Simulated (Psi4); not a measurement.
# CuF (fluorocopper) at r2SCAN/cc-pVTZ (Coulomb fitting set, sweep point 1)

What is the vertical singlet–triplet gap of CuF (fluorocopper) at r2SCAN/cc-pVTZ (Coulomb fitting set, sweep point 1)? 

Program for the calculation: Psi4 1.11.

6 further runs of the same task are left out: 6 that didn't finish.

## 1. Starting point

CuF has 2 atoms, charge 0, and is taken as a singlet. SMILES: `[F][Cu]`. The shape is that of a PBE0-D4/def2-TZVP optimisation.

Bond lengths: F1–Cu2 1.765 Å.

## 2. A single-point energy at r2SCAN/cc-pVTZ (Coulomb fitting set, sweep point 1)

input.dat

```
memory 1600 MB

molecule molecule1 {
  0 1
  F      0.751010    -0.268940     0.377080
  Cu    -0.751010     0.268940    -0.377080
  units angstrom
  symmetry c1
}

set {
  basis cc-pVTZ
  puream true
  scf_type df
  dft_radial_points 99
  dft_spherical_points 590
  df_basis_scf def2-universal-jfit
}

energy("r2scan")
```

Command:

```console
psi4 -n 1 input.dat output.dat
```

output.dat:

```text
[...]
  Running in c1 symmetry.
[...]
  Nuclear repulsion =   78.265944935116750
[...]
  Multiplicity = 1
[...]
  Nalpha       = 19
  Nbeta        = 19
[...]
    Number of basis functions: 98
[...]
   @DF-RKS iter   1: -1737.15060247282372    8.08043e-01   4.83496e-02 DIIS/ADIIS
[...]
   @DF-RKS iter  11: -1740.38384248172270   -1.09341e-07   7.20972e-07 DIIS
[...]
    Orbital Energies [Eh]
    ---------------------
    Doubly Occupied:
       1A   -322.489554     2A    -38.641512     3A    -33.818019
       4A    -33.818019     5A    -33.817399     6A    -24.389470
       7A     -4.267063     8A     -2.750353     9A     -2.743621
      10A     -2.743621    11A     -1.017372    12A     -0.345005
      13A     -0.301586    14A     -0.301586    15A     -0.236793
      16A     -0.236793    17A     -0.220301    18A     -0.220301
      19A     -0.216287
[...]
  @DF-RKS Final Energy: -1740.38384248172270
   => Energetics <=
    Nuclear Repulsion Energy =             78.2659449351167495
    One-Electron Energy =               -2583.7697603576334586
    Two-Electron Energy =                 842.7542407534857603
    DFT Exchange-Correlation Energy =     -77.6342678126915189
    Empirical Dispersion Energy =           0.0000000000000000
    VV10 Nonlocal Energy =                  0.0000000000000000
    Total Energy =                      -1740.3838424817226951
[...]
 Multipole Moments:
 ------------------------------------------------------------------------------------
     Multipole            Electronic (a.u.)      Nuclear  (a.u.)        Total (a.u.)
 ------------------------------------------------------------------------------------
 L = 1.  Multiply by 2.5417464519 to convert [e a0] to [Debye]
 Dipole X            :         -0.0000000           -0.0000000           -0.0000000
 Dipole Y            :          0.0000000            0.0000000            0.0000000
 Dipole Z            :         -2.4755543            0.6273555           -1.8481988
 Magnitude           :                                                    1.8481988
[...]
```

Run time: 28 s. Hardware: 1 thread of Intel Xeon at 2.70GHz, shared host; peak memory 1.4 GiB.

## 3. The triplet at the same level

cuf.inp

```
memory 1.6 GB

molecule molecule1 {
  0 3
  F      0.751010    -0.268940     0.377080
  Cu    -0.751010     0.268940    -0.377080
  symmetry c1
}

set basis cc-pVTZ
set reference uks
set puream true
set scf_type df
set dft_radial_points 99
set dft_spherical_points 590
set df_basis_scf def2-universal-jfit
set maxiter 100

energy_value, wavefunction = energy('r2scan', return_wfn=True)
```

Command:

```console
psi4 -i cuf.inp -o cuf.out -n 1
```

cuf.out:

```text
[...]
  Running in c1 symmetry.
[...]
  Nuclear repulsion =   78.265944935116750
[...]
  Multiplicity = 3
[...]
  Nalpha       = 20
  Nbeta        = 18
[...]
    Number of basis functions: 98
[...]
   @DF-UKS iter   1: -1736.54807583790875    1.41057e+00   4.98329e-02 DIIS/ADIIS
[...]
   @DF-UKS iter  12: -1740.31634004479292   -5.72875e-08   3.67720e-07 DIIS
[...]
   @S^2 Observed:                2.003905675E+00
[...]
    Orbital Energies [Eh]
    ---------------------
    Alpha Occupied:
       1A   -322.618542     2A    -38.795929     3A    -33.973602
       4A    -33.972446     5A    -33.961260     6A    -24.471879
       7A     -4.422756     8A     -2.920058     9A     -2.915004
      10A     -2.860646    11A     -1.104542    12A     -0.438862
      13A     -0.437667    14A     -0.390397    15A     -0.364618
      16A     -0.363400    17A     -0.362592    18A     -0.326538
      19A     -0.323195    20A     -0.203559
    Alpha Virtual:
      21A     -0.039304    22A     -0.030957    23A      0.035540
      24A      0.083437    25A      0.181216    26A      0.186894
[...]
  @DF-UKS Final Energy: -1740.31634004479292
   => Energetics <=
    Nuclear Repulsion Energy =             78.2659449351167495
    One-Electron Energy =               -2579.4987148784070996
    Two-Electron Energy =                 838.4090592181694319
    DFT Exchange-Correlation Energy =     -77.4926293196720763
    Empirical Dispersion Energy =           0.0000000000000000
    VV10 Nonlocal Energy =                  0.0000000000000000
    Total Energy =                      -1740.3163400447929234
[...]
 Multipole Moments:
 ------------------------------------------------------------------------------------
     Multipole            Electronic (a.u.)      Nuclear  (a.u.)        Total (a.u.)
 ------------------------------------------------------------------------------------
 L = 1.  Multiply by 2.5417464519 to convert [e a0] to [Debye]
 Dipole X            :          0.0000000           -0.0000000            0.0000000
 Dipole Y            :          0.0000000            0.0000000            0.0000000
 Dipole Z            :         -1.1877281            0.6273555           -0.5603726
 Magnitude           :                                                    0.5603726
[...]
```

Wall time 34 s (1 thread of Intel Xeon at 2.70GHz, shared host); peak memory 1.4 GiB.

## 4. Outcome

At r2SCAN/cc-pVTZ (Coulomb fitting set, sweep point 1):

```
                                        quantity           value
                           singlet: total energy  -1740.38384 Eh
                          singlet: dipole moment          4.70 D
                            singlet: HOMO energy        -5.89 eV
                            singlet: LUMO energy        -3.66 eV
                          singlet: HOMO–LUMO gap         2.23 eV
                           triplet: total energy  -1740.31634 Eh
                          triplet: dipole moment          1.42 D
     triplet: HOMO energy (highest over α and β)        -5.54 eV
                                   triplet: ⟨S²⟩           2.004
vertical energy of the triplet above the singlet        1.837 eV
```

In words: At this shape the triplet lies 1.84 eV (42 kcal/mol) above the singlet.
